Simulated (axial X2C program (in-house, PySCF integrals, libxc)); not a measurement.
**A two-component session on TsN: properties at the nuclei**

Wanted for TsN: properties at the nuclei, at the two-component level.

Program: an in-house X2C program for linear molecules on PySCF integrals. Level of theory: two-component X2C with atomic mean-field terms, Ts dyall-cv3z, N dyall-av3z. These are calculated values, not measurements.

**1. Input**

The input, task.json:

```json
{"zs": [117, 7], "q": 0, "bas": ["dyall-cv3z", "dyall-av3z"], "r0": 2.36, "levels": ["PBE0", "HF", "TPSSh", "PBE50", "BP86"], "nst": 3}
```

Keys: zs atomic numbers; q charge; bas basis sets; r0 starting distance in Å; levels methods (HF also brings MP2); nst determinants followed.

Command:

```console
$ python soeom_b.py task.json out
```

Nuclei are Gaussian, cores are contracted, and the Gaunt term is on.

**2. Expectation values, lowest determinant**

R = 2.354 Å. State: Ω = 1 (excess of +ω over −ω: ω = -1/2, ω = 3/2).

Output of the PBE0 run:

```text
two-component X2C + atomic mean field  PBE0
basis functions 239  fitting functions 1182  grid points 5082
iter        total energy     max residual
   1     -53464.084547200     1.04e+00
   2     -53464.108797498     1.25e-03
   3     -53464.108701162     2.48e-03
   4     -53464.108817899     3.75e-04
   5     -53464.108821823     1.08e-04
   6     -53464.108821972     2.07e-05
   7     -53464.108821994     1.02e-05
   8     -53464.108822007     7.37e-06
   9     -53464.108822012     2.73e-06
  10     -53464.108822014     1.39e-06
converged
one-electron -71735.91967098  Coulomb 18962.92133485  exact exchange -195.54788871  xc functional -606.34685585  nuclear repulsion 184.11050796  atomic mean-field constant -73.32624929
```

The highest occupied spinor is 86% Ts p, 8% N p, 4% N d.

| level | Eeff magnitude (GV/cm) | Ws magnitude Ts (kHz) | A∥/gI Ts (MHz) | qzz Ts (a.u.) | A∥/gI N (MHz) | qzz N (a.u.) | μ (D) |
| --- | --- | --- | --- | --- | --- | --- | --- |
| PBE0 | 57.6 | 171 | 363 | 41.60 | -68 | -0.22 | -3.48 |
| HF | 248 | 705 | 4370 | 36.86 | 53 | -0.12 | -1.39 |
| TPSSh | 29.1 | 91.6 | -160 | 41.37 | -80.4 | -0.22 | -3.53 |
| PBE50 | 127 | 368 | 1610 | 44.79 | -33.6 | -0.28 | -3.21 |
| BP86 | 12.6 | 45 | -224 | 35.69 | -112 | -0.04 | -3.61 |

Eeff is the effective electric field on the electron dipole moment in this Ω state and Ws the scalar–pseudoscalar constant (defined with the proton number Z and per Ω); A∥ is the parallel hyperfine constant, which follows by multiplying with the nuclear g factor gI = μI/(I μN); qzz is the electric field gradient, eQq0 = 234.96 MHz × Q/barn × qzz; μ is positive if N is the positive end. The operators were transformed with the bare-nucleus X2C matrices.

**3. Expectation values, a higher determinant**

R = 2.354 Å. State: Ω = 0 (closed shell), 0.88 eV above the lowest in the PBE0 search for states (made at or near this distance, with looser thresholds).

Output of the PBE0 run:

```text
two-component X2C + atomic mean field  PBE0
basis functions 239  fitting functions 1182  grid points 5082
iter        total energy     max residual
   1     -53464.052766154     9.41e-01
   2     -53464.076805431     2.02e-03
   3     -53464.075695550     9.65e-03
   4     -53464.076858134     4.65e-04
   5     -53464.076861539     1.26e-04
   6     -53464.076861777     1.73e-05
   7     -53464.076861789     3.03e-06
   8     -53464.076861789     4.23e-06
converged
one-electron -71734.44968332  Coulomb 18961.38830618  exact exchange -195.51033295  xc functional -606.28941037  nuclear repulsion 184.11050796  atomic mean-field constant -73.32624929
```

The highest occupied spinor is 68% Ts p, 29% N p, 3% N d.

| level | qzz Ts (a.u.) | qzz N (a.u.) | μ (D) |
| --- | --- | --- | --- |
| PBE0 | 29.65 | 0.21 | -5.26 |
| HF | 53.99 | -0.72 | -4.88 |
| TPSSh | 25.77 | 0.40 | -5.46 |
| PBE50 | 39.97 | -0.21 | -4.98 |
| BP86 | 22.83 | 0.47 | -5.36 |

**4. Expectation values, a higher determinant**

R = 2.354 Å. State: Ω = 2 (excess of +ω over −ω: ω = 1/2, ω = 3/2), 1.17 eV above the lowest in the PBE0 search for states (made at or near this distance, with looser thresholds).

Output of the PBE0 run:

```text
two-component X2C + atomic mean field  PBE0
basis functions 239  fitting functions 1182  grid points 5082
iter        total energy     max residual
   1     -53464.042062883     9.16e-01
   2     -53464.066077005     2.14e-03
   3     -53464.065515001     8.78e-03
   4     -53464.066115876     5.83e-04
   5     -53464.066119182     1.22e-04
   6     -53464.066119353     1.74e-05
   7     -53464.066119365     4.17e-06
   8     -53464.066119367     4.08e-06
   9     -53464.066119369     2.48e-06
  10     -53464.066119372     2.21e-06
  11     -53464.066119373     1.35e-06
converged
one-electron -71734.10645078  Coulomb 18961.07287991  exact exchange -195.51868736  xc functional -606.29811981  nuclear repulsion 184.11050796  atomic mean-field constant -73.32624929
```

The highest occupied spinor is 52% N p, 41% Ts p, 4% Ts d.

| level | Eeff magnitude (GV/cm) | Ws magnitude Ts (kHz) | A∥/gI Ts (MHz) | qzz Ts (a.u.) | A∥/gI N (MHz) | qzz N (a.u.) | μ (D) |
| --- | --- | --- | --- | --- | --- | --- | --- |
| PBE0 | 113 | 165 | 289 | 27.01 | 180 | 0.55 | -5.08 |
| HF | 258 | 378 | -2960 | 20.98 | 96.4 | 1.15 | -5.32 |
| TPSSh | 107 | 155 | 581 | 25.89 | 176 | 0.58 | -5.06 |
| PBE50 | 114 | 168 | -551 | 32.31 | 182 | 0.39 | -5.04 |
| BP86 | 89.3 | 130 | 927 | 25.32 | 180 | 0.50 | -4.79 |

**5. Outcome**

```
                                        quantity                                            value
                              lowest determinant  Ω = 1 (excess of +ω over −ω: ω = -1/2, ω = 3/2)
                    Eeff magnitude (GV/cm), PBE0                                             57.6
                     Ws magnitude Ts (kHz), PBE0                                              171
                            A∥/gI Ts (MHz), PBE0                                              363
                             qzz Ts (a.u.), PBE0                                            41.60
                              higher determinant                             Ω = 0 (closed shell)
         qzz Ts (a.u.), PBE0, higher determinant                                            29.65
          qzz N (a.u.), PBE0, higher determinant                                             0.21
                 μ (D), PBE0, higher determinant                                            -5.26
                              higher determinant   Ω = 2 (excess of +ω over −ω: ω = 1/2, ω = 3/2)
Eeff magnitude (GV/cm), PBE0, higher determinant                                              113
 Ws magnitude Ts (kHz), PBE0, higher determinant                                              165
        A∥/gI Ts (MHz), PBE0, higher determinant                                              289
         qzz Ts (a.u.), PBE0, higher determinant                                            27.01
```

What this shows: In the first state, the effective field runs from 12.6 to 248 GV/cm over the mean-field levels, so the levels don't agree on it. The expectation values come from single determinants, which for open shells can mix terms of unlike spin or miss the lowest Ω, so a determinant need not be a state. Eeff is the effective electric field on the electron dipole moment in this Ω state and Ws the scalar–pseudoscalar constant (defined with the proton number Z and per Ω); A∥ is the parallel hyperfine constant, which follows by multiplying with the nuclear g factor gI = μI/(I μN); qzz is the electric field gradient, eQq0 = 234.96 MHz × Q/barn × qzz; μ is positive if N is the positive end. The operators were transformed with the bare-nucleus X2C matrices.

Timing: 3 timed runs behind this (inputs of 2 atoms) took 6.4 to 17 s of wall time each, on one thread of Arm Neoverse V1. The hosts were shared, so the times are rough.
